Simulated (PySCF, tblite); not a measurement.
**C6H10GeSe: geometry, infrared bands and NMR shifts**

What infrared bands and NMR shifts should C6H10GeSe (`C=C[Se]/C=[C]1/C[CH2][GeH2]1`) show?

Programs: tblite 0.8.0 and PySCF 2.14.0, with density-fitted response routines of our own. Each step states its level of theory. These are calculated values for one molecule in the gas phase, unless marked as measured. Atoms count from 0, in the outputs and in this text.

## 1. Starting geometry

18 atoms, charge 0, multiplicity 1; geometry from: force field or distance geometry start.

Bonds of the start (Å): C0–C1 1.34, C1–Se2 1.90, Se2–C3 1.92, C3–C4 1.32, C4–C5 1.49, C5–C6 1.50, C6–Ge7 1.93, Ge7–C4 1.93, C0–H8 1.09, C0–H9 1.09, C1–H10 1.10, C3–H11 1.11, C5–H12 1.12, C5–H13 1.11, C6–H14 1.13, C6–H15 1.12, Ge7–H16 1.54, Ge7–H17 1.53.

## 2. Optimising the geometry with GFN2-xTB

What the job is given:

```
{"job": {"kind": "relax", "xc": "GFN2-xTB", "basis": "xTB"}, "charge": 0, "multiplicity": 1}
C      2.969500     1.213700     0.604400
C      3.095000    -0.085300     0.304200
Se     2.162000    -0.757600    -1.202300
C      0.423800    -1.462800    -0.787400
C     -0.668100    -0.735900    -0.654600
C     -2.081000    -1.090700    -0.346000
C     -2.491600     0.286500     0.092500
Ge    -1.034300     1.151500    -0.827100
H      3.495500     1.611600     1.466000
H      2.317400     1.809300    -0.034200
H      3.728700    -0.738000     0.926700
H      0.360300    -2.563100    -0.625400
H     -2.178500    -1.853100     0.467500
H     -2.698100    -1.403800    -1.218000
H     -2.407100     0.365000     1.215100
H     -3.516200     0.588800    -0.254800
H     -0.198300     2.084000     0.074200
H     -1.287800     1.586200    -2.271700
```

On the command line:

```bash
OMP_NUM_THREADS=1 python probes_run.py task.json out
```

The driver reads the jobs from task.json and runs them one after another.

The program printed:

```text
step      E/eV     max force
  0    -623.16648    2.959
  1    -623.41031    0.924
  2    -623.48434    0.809
  3    -623.55535    0.643
  4    -623.61691    0.463
  5    -623.63969    0.347
  6    -623.66224    0.347
  7    -623.67971    0.326
  8    -623.69561    0.312
  9    -623.70580    0.253
 10    -623.71317    0.251
 11    -623.72008    0.242
 12    -623.72868    0.317
 13    -623.73618    0.237
 14    -623.74164    0.159
 15    -623.74599    0.173
 16    -623.74940    0.143
 17    -623.75230    0.144
 18    -623.75510    0.148
 19    -623.75826    0.159
 20    -623.76202    0.176
 21    -623.76607    0.155
 22    -623.77015    0.153
 23    -623.77437    0.169
 24    -623.77849    0.188
 25    -623.78201    0.144
 26    -623.78453    0.094
 27    -623.78626    0.096
 28    -623.78783    0.098
 29    -623.78988    0.118
 30    -623.79239    0.111
 31    -623.79484    0.135
 32    -623.79720    0.129
 33    -623.79986    0.116
 34    -623.80288    0.135
 35    -623.80606    0.164
 36    -623.80906    0.147
 37    -623.81202    0.122
 38    -623.81547    0.136
 39    -623.81967    0.165
 40    -623.82114    0.229
 41    -623.82645    0.145
 42    -623.82881    0.146
 43    -623.83448    0.146
 44    -623.83732    0.149
 45    -623.84143    0.140
 46    -623.84315    0.103
 47    -623.84462    0.089
 48    -623.84599    0.105
 49    -623.84752    0.095
 50    -623.84854    0.095
 51    -623.84958    0.117
 52    -623.85052    0.104
 53    -623.85250    0.084
 54    -623.85343    0.071
 55    -623.85446    0.074
 56    -623.85514    0.072
 57    -623.85611    0.070
 58    -623.85727    0.072
 59    -623.85839    0.105
 60    -623.85893    0.104
 61    -623.85986    0.059
 62    -623.86052    0.072
 63    -623.86169    0.082
 64    -623.86272    0.065
 65    -623.86377    0.059
 66    -623.86436    0.051
 67    -623.86499    0.060
 68    -623.86560    0.064
 69    -623.86637    0.067
 70    -623.86725    0.064
 71    -623.86836    0.094
 72    -623.86972    0.099
 73    -623.87135    0.099
 74    -623.87312    0.133
 75    -623.87501    0.115
 76    -623.87718    0.193
 77    -623.88023    0.184
 78    -623.88407    0.177
 79    -623.88672    0.116
 80    -623.88825    0.121
 81    -623.88984    0.105
 82    -623.89187    0.125
 83    -623.89557    0.144
 84    -623.89833    0.169
 85    -623.90045    0.168
 86    -623.90227    0.217
 87    -623.90425    0.119
 88    -623.90801    0.153
 89    -623.90963    0.150
 90    -623.91161    0.115
 91    -623.91364    0.105
 92    -623.91583    0.145
 93    -623.91915    0.181
 94    -623.92163    0.195
 95    -623.92444    0.182
 96    -623.92657    0.119
 97    -623.92865    0.145
 98    -623.93043    0.104
 99    -623.93189    0.150
100    -623.93337    0.099
101    -623.93479    0.122
102    -623.93639    0.106
103    -623.93805    0.115
104    -623.94048    0.120
105    -623.94217    0.185
106    -623.94472    0.184
107    -623.94616    0.170
108    -623.94815    0.116
109    -623.94932    0.096
110    -623.95137    0.092
111    -623.95228    0.098
112    -623.95285    0.096
113    -623.95360    0.072
114    -623.95440    0.062
115    -623.95575    0.058
116    -623.95678    0.077
117    -623.95813    0.115
118    -623.95914    0.118
119    -623.96056    0.091
120    -623.96130    0.051
121    -623.96171    0.051
122    -623.96221    0.074
123    -623.96284    0.066
124    -623.96354    0.062
125    -623.96420    0.059
126    -623.96475    0.068
127    -623.96536    0.074
128    -623.96601    0.065
129    -623.96647    0.052
130    -623.96680    0.054
131    -623.96708    0.045
132    -623.96732    0.038
133    -623.96748    0.025
134    -623.96758    0.020
135    -623.96767    0.017
136    -623.96777    0.020
137    -623.96791    0.032
138    -623.96807    0.040
139    -623.96824    0.039
140    -623.96841    0.038
141    -623.96857    0.040
142    -623.96875    0.036
143    -623.96896    0.041
144    -623.96922    0.036
145    -623.96951    0.033
146    -623.96980    0.051
147    -623.97007    0.040
148    -623.97040    0.049
149    -623.97083    0.063
150    -623.97147    0.073
151    -623.97228    0.069
152    -623.97318    0.071
153    -623.97409    0.074
154    -623.97490    0.104
155    -623.97515    0.190
156    -623.97654    0.090
157    -623.97751    0.071
158    -623.97884    0.119
159    -623.97992    0.160
160    -623.98075    0.065
161    -623.98156    0.064
162    -623.98223    0.112
163    -623.98269    0.091
164    -623.98341    0.077
165    -623.98439    0.090
166    -623.98493    0.064
167    -623.98535    0.045
168    -623.98575    0.041
169    -623.98612    0.042
170    -623.98639    0.045
171    -623.98656    0.030
172    -623.98668    0.018
173    -623.98675    0.018
174    -623.98682    0.019
175    -623.98690    0.020
176    -623.98697    0.015
177    -623.98704    0.016
178    -623.98712    0.021
179    -623.98720    0.023
180    -623.98731    0.026
181    -623.98747    0.033
182    -623.98766    0.056
183    -623.98783    0.055
184    -623.98801    0.081
185    -623.98818    0.063
186    -623.98835    0.035
187    -623.98848    0.029
188    -623.98860    0.021
189    -623.98866    0.014
190    -623.98870    0.013
191    -623.98873    0.016
192    -623.98877    0.015
193    -623.98883    0.016
194    -623.98891    0.024
195    -623.98900    0.029
196    -623.98908    0.027
197    -623.98918    0.029
198    -623.98932    0.033
199    -623.98950    0.036
200    -623.98974    0.037
201    -623.99004    0.049
202    -623.99044    0.058
203    -623.99104    0.061
204    -623.99194    0.074
205    -623.99288    0.155
206    -623.99449    0.195
207    -623.99646    0.125
208    -623.99873    0.114
209    -624.00010    0.123
210    -624.00180    0.133
211    -623.99714    0.448
212    -624.00417    0.105
213    -624.00497    0.115
214    -624.00688    0.063
215    -624.00768    0.191
216    -624.00851    0.114
217    -624.00997    0.046
218    -624.01098    0.050
219    -624.01148    0.055
220    -624.01195    0.062
221    -624.01234    0.044
222    -624.01281    0.049
223    -624.01305    0.034
224    -624.01324    0.040
225    -624.01339    0.030
226    -624.01349    0.027
227    -624.01357    0.029
228    -624.01364    0.022
229    -624.01369    0.016
230    -624.01373    0.015
231    -624.01378    0.015
232    -624.01385    0.018
233    -624.01393    0.020
234    -624.01399    0.019
235    -624.01405    0.018
236    -624.01412    0.020
237    -624.01420    0.022
238    -624.01429    0.021
239    -624.01436    0.020
240    -624.01440    0.012
241    -624.01443    0.011
242    -624.01445    0.007
```

Hardware: 1 thread of Intel Xeon at 2.50GHz, shared host.

The steps of the relaxation: (not every step is listed)

```tsv
step	energy from step 0 (eV)	largest force (eV/Å)
0	0.0000	2.9590
1	-0.2438	0.9240
2	-0.3179	0.8091
3	-0.3889	0.6434
4	-0.4504	0.4633
5	-0.4732	0.3471
6	-0.4958	0.3471
7	-0.5132	0.3255
8	-0.5291	0.3122
30	-0.6259	0.1109
52	-0.6840	0.1039
74	-0.7066	0.1327
96	-0.7601	0.1192
118	-0.7927	0.1181
140	-0.8019	0.0381
162	-0.8157	0.1121
184	-0.8215	0.0810
206	-0.8280	0.1955
228	-0.8472	0.0220
237	-0.8477	0.0216
238	-0.8478	0.0210
239	-0.8479	0.0199
240	-0.8479	0.0121
241	-0.8479	0.0109
242	-0.8480	0.0068
```

Distances of close pairs at the start and the end, largest changes first:

```tsv
bond	before (Å)	after (Å)	change (Å)
C6–Ge7	1.928	1.998	+0.070
C6–H14	1.129	1.087	-0.041
C5–C6	1.503	1.543	+0.041
C4–Ge7	1.930	1.965	+0.035
C6–H15	1.123	1.089	-0.034
Ge7–H16	1.543	1.513	-0.030
C3–H11	1.114	1.085	-0.029
C5–H12	1.119	1.092	-0.027
```

The end geometry stands in the next job.

## 3. Infrared spectrum with GFN2-xTB

What the job is given:

```
{"job": {"kind": "ir", "xc": "GFN2-xTB", "basis": "xTB"}, "charge": 0, "multiplicity": 1}
C      3.292477     1.314320     0.038150
C      2.409830     0.333456     0.132493
Se     2.280379    -1.106254    -1.095209
C      0.466483    -1.604664    -0.802096
C     -0.505800    -0.818133    -0.369208
C     -1.958048    -1.209935    -0.188444
C     -2.639730     0.173615    -0.233996
Ge    -0.872835     1.077584    -0.003696
H      3.362525     2.077711     0.794959
H      3.979510     1.384234    -0.788914
H      1.725305     0.242633     0.966358
H      0.291659    -2.641422    -1.070635
H     -2.095485    -1.679035     0.788190
H     -2.315653    -1.909627    -0.945092
H     -3.412990     0.308636     0.518620
H     -3.084216     0.363948    -1.209559
H     -0.545500     1.584246     1.384041
H     -0.386670     2.115005    -0.986658
```

The program printed:

```text
mode    cm-1     km/mol
  1      25.0      1.02
  2      38.6      0.32
  3      74.1      0.05
  4     116.0      0.63
  5     171.6      1.07
  6     211.3      1.28
  7     260.8      1.04
  8     282.4      0.43
  9     335.9      0.95
 10     379.9     25.13
 11     443.1     16.88
 12     494.4     20.80
 13     511.7     61.84
 14     530.0      6.05
 15     569.1     37.20
 16     580.9    247.44
 17     650.1     10.13
 18     697.7      2.03
 19     733.9     70.67
 20     776.9     46.67
 21     815.6    185.60
 22     856.1     10.88
 23     873.0      9.14
 24     971.7     36.73
 25     988.7      2.79
 26    1001.7      0.81
 27    1042.0     11.95
 28    1062.2      5.01
 29    1147.2      5.68
 30    1191.7     10.45
 31    1196.8      6.04
 32    1203.0     39.90
 33    1262.8      0.56
 34    1379.3      4.10
 35    1449.1      1.71
 36    1470.3      1.29
 37    1628.8     56.96
 38    1639.4     47.84
 39    1867.0    257.98
 40    1950.0    499.30
 41    2949.6     20.76
 42    2974.4     33.28
 43    2987.6     47.48
 44    2992.0     44.33
 45    3001.2     44.40
 46    3017.2     19.58
 47    3091.9      4.63
 48    3120.4     22.81
```

Which atoms move in the most intense modes:

```tsv
cm⁻¹	km/mol	atoms
512	61.8	H17 51 %, H16 11 %
581	247.4	H16 60 %, H17 20 %
734	70.7	H14 28 %, C6 25 %, H15 11 %
816	185.6	H16 47 %, H17 44 %
1629	57.0	C0 48 %, C1 42 %
1639	47.8	C4 57 %, C3 39 %
1867	258.0	H16 63 %, H17 36 %
1950	499.3	H17 63 %, H16 36 %
```

## 4. Shielding tensors: PBE0/pcSseg-1

Same as in step 3 but for these lines:

```diff
@@ -1,2 +1,2 @@
-{"job": {"kind": "ir", "xc": "GFN2-xTB", "basis": "xTB"}, "charge": 0, "multiplicity": 1}
+{"job": {"kind": "nmr", "xc": "PBE0", "basis": "pcSseg-1"}, "charge": 0, "multiplicity": 1}
 C      3.292477     1.314320     0.038150
```

With the program's defaults for keys left out, this is: GIAO PBE0/pcSseg-1 NMR shielding, non-relativistic, gas phase.

The program printed:

```text
coarse grid: 70552 points
cycle   1  E = -4711.6896386038  dE = -6.983e-01  |g| = 1.149e+00  |ddm| = 4.276e+00
cycle   2  E = -4711.6215622457  dE =  6.808e-02  |g| = 1.125e+00  |ddm| = 1.241e+00
cycle   3  E = -4711.7741504446  dE = -1.526e-01  |g| = 2.418e-01  |ddm| = 9.984e-01
cycle   4  E = -4711.7861173659  dE = -1.197e-02  |g| = 1.105e-01  |ddm| = 3.451e-01
cycle   5  E = -4711.7890295560  dE = -2.912e-03  |g| = 1.816e-02  |ddm| = 1.086e-01
cycle   6  E = -4711.7890943868  dE = -6.483e-05  |g| = 6.721e-03  |ddm| = 2.166e-02
cycle   7  E = -4711.7891056027  dE = -1.122e-05  |g| = 1.676e-03  |ddm| = 7.716e-03
cycle   8  E = -4711.7891062107  dE = -6.080e-07  |g| = 5.613e-04  |ddm| = 2.213e-03
final grid: 147080 points
cycle   9  E = -4711.7891001587  dE =  2.484e-08  |g| = 8.426e-04  |ddm| = 2.735e-03
cycle  10  E = -4711.7890998973  dE =  2.614e-07  |g| = 1.322e-03  |ddm| = 1.968e-03
cycle  11  E = -4711.7891003280  dE = -4.307e-07  |g| = 1.346e-04  |ddm| = 1.200e-03
cycle  12  E = -4711.7891003322  dE = -4.206e-09  |g| = 1.225e-05  |ddm| = 1.095e-04
cycle  13  E = -4711.7891003322  dE = -1.273e-11  |g| = 8.081e-06  |ddm| = 2.306e-05
converged SCF energy = -4711.7891003322

GIAO shielding tensors (ppm)
atom      isotropic    diamagn.    paramagn.     s11        s22        s33       span
  0 C       62.286     252.160    -189.874    -55.154     76.904    165.108    220.263
  1 C       42.105     256.985    -214.880    -63.848     47.496    142.665    206.513
  2 Se    1369.913    2996.536   -1626.624    935.983   1389.890   1783.865    847.882
  3 C       48.943     252.477    -203.534    -57.473     69.851    134.453    191.926
  4 C       30.213     260.644    -230.431    -56.180     23.950    122.870    179.050
  5 C      145.296     248.503    -103.208    117.994    147.437    170.456     52.461
  6 C      170.658     252.828     -82.170    145.248    174.132    192.596     47.348
  7 Ge    1450.979    2755.616   -1304.637   1346.471   1406.458   1600.008    253.537
  8 H       25.825      29.863      -4.038     21.559     24.676     31.240      9.681
  9 H       25.974      29.949      -3.975     22.277     24.291     31.353      9.076
 10 H       24.784      33.504      -8.719     21.136     25.475     27.742      6.606
 11 H       24.849      31.561      -6.712     21.621     25.415     27.511      5.889
 12 H       28.407      30.024      -1.617     24.461     27.576     33.184      8.724
 13 H       28.761      29.897      -1.136     24.034     27.937     34.311     10.276
 14 H       30.034      29.663       0.371     25.709     26.619     37.774     12.065
 15 H       29.652      30.092      -0.441     26.121     27.052     35.782      9.661
 16 H       26.382      29.730      -3.348     20.203     22.632     36.310     16.106
 17 H       26.500      29.656      -3.156     19.997     22.869     36.636     16.639
```

It took 2.5 min on 1 thread of Intel Xeon at 2.50GHz, shared host; peak memory 1.1 GiB.

Shifts follow as δ = σ(reference) − σ, with reference shieldings (ppm) from runs at the same level and on the same kind of geometry: 1H TMS 31.72, 13C TMS 186.9, 77Se Me2Se 1758, 73Ge GeMe4 1331. The references are single molecules in the gas phase. Atoms listed in one row are averaged.

```tsv
atoms	environment	σ (ppm)	δ (ppm)
C4	fully substituted alkene carbon	30.2	156.7
C1	alkene CH	42.1	144.8
C3	alkene CH	48.9	138.0
C0	terminal =CH2 carbon	62.3	124.6
C5	allylic sp3 CH2	145.3	41.6
C6	sp3 CH2 bonded to Ge	170.7	16.3
H10	hydrogen on an alkene CH	24.78	6.93
H11	hydrogen on an alkene CH	24.85	6.87
H8	hydrogen on a terminal =CH2 carbon	25.83	5.89
H9	hydrogen on a terminal =CH2 carbon	25.97	5.74
H16, H17	hydrogen on a germanium bonded to 2 C, in a 4-membered ring	26.44	5.28
H12, H13	hydrogen on an allylic sp3 CH2	28.58	3.13
H14, H15	hydrogen on an sp3 CH2 bonded to Ge	29.84	1.87
Se2	selenium bonded to 2 C	1370	388
Ge7	germanium bonded to 2 C, 2 H, in a 4-membered ring	1451	-120
```

Charges from the same density, by scheme (e):

```tsv
atoms	Mulliken	IAO	Hirshfeld	ESP fit
C0	-0.12	-0.32	-0.11	-0.33
C1	-0.33	-0.28	-0.08	-0.23
Se2	0.09	0.26	0.08	0.02
C3	-0.20	-0.30	-0.09	-0.43
C4	-0.46	-0.24	-0.10	0.03
C5	-0.10	-0.26	-0.08	-0.03
C6	-0.44	-0.50	-0.15	-0.30
Ge7	0.50	0.59	0.33	0.30
```

Mayer bond orders: C0–C1 1.90, C1–Se2 1.05, Se2–C3 1.09, C3–C4 1.79, C4–C5 1.00, C5–C6 0.98, C6–Ge7 0.95, Ge7–C4 0.83.

Ring of atoms C4, C5, C6, Ge7: NICS(0) 2.3, NICS(1) -0.6, NICS(1)zz 5.1 ppm (means of both faces).

## 5. Results

```
                                                              quantity                                         value
                             strongest single infrared mode (GFN2-xTB)                         1950 cm⁻¹, 499 km/mol
                                          zero-point energy (GFN2-xTB)                                 81.5 kcal/mol
                                13C shifts against TMS (PBE0/pcSseg-1)    156.7, 144.8, 138.0, 124.6, 41.6, 16.3 ppm
1H shifts against TMS (PBE0/pcSseg-1, means over atoms taken as alike)  6.93, 6.87, 5.89, 5.74, 5.28, 3.13, 1.87 ppm
                             77Se shifts against Me2Se (PBE0/pcSseg-1)                                       388 ppm
                             73Ge shifts against GeMe4 (PBE0/pcSseg-1)                                      -120 ppm
```

In words: Relaxing lowered the energy by 0.848 eV in 242 steps; the close pair that moved most is C6–Ge7, from 1.928 to 1.998 Å. No mode is imaginary among the 48: a minimum at this level. The strongest single mode, at 1950 cm⁻¹, moves mainly H17 and H16. GFN2-xTB is a fitted tight-binding method: band positions and strengths are rough. Its intensities can rank the bands wrongly. At PBE0/pcSseg-1: The widest tensor belongs to Se2: span 848 ppm, with a paramagnetic part of -1627 ppm. Spin-orbit coupling is left out, which matters for shieldings and couplings at and beside the heavy atoms.
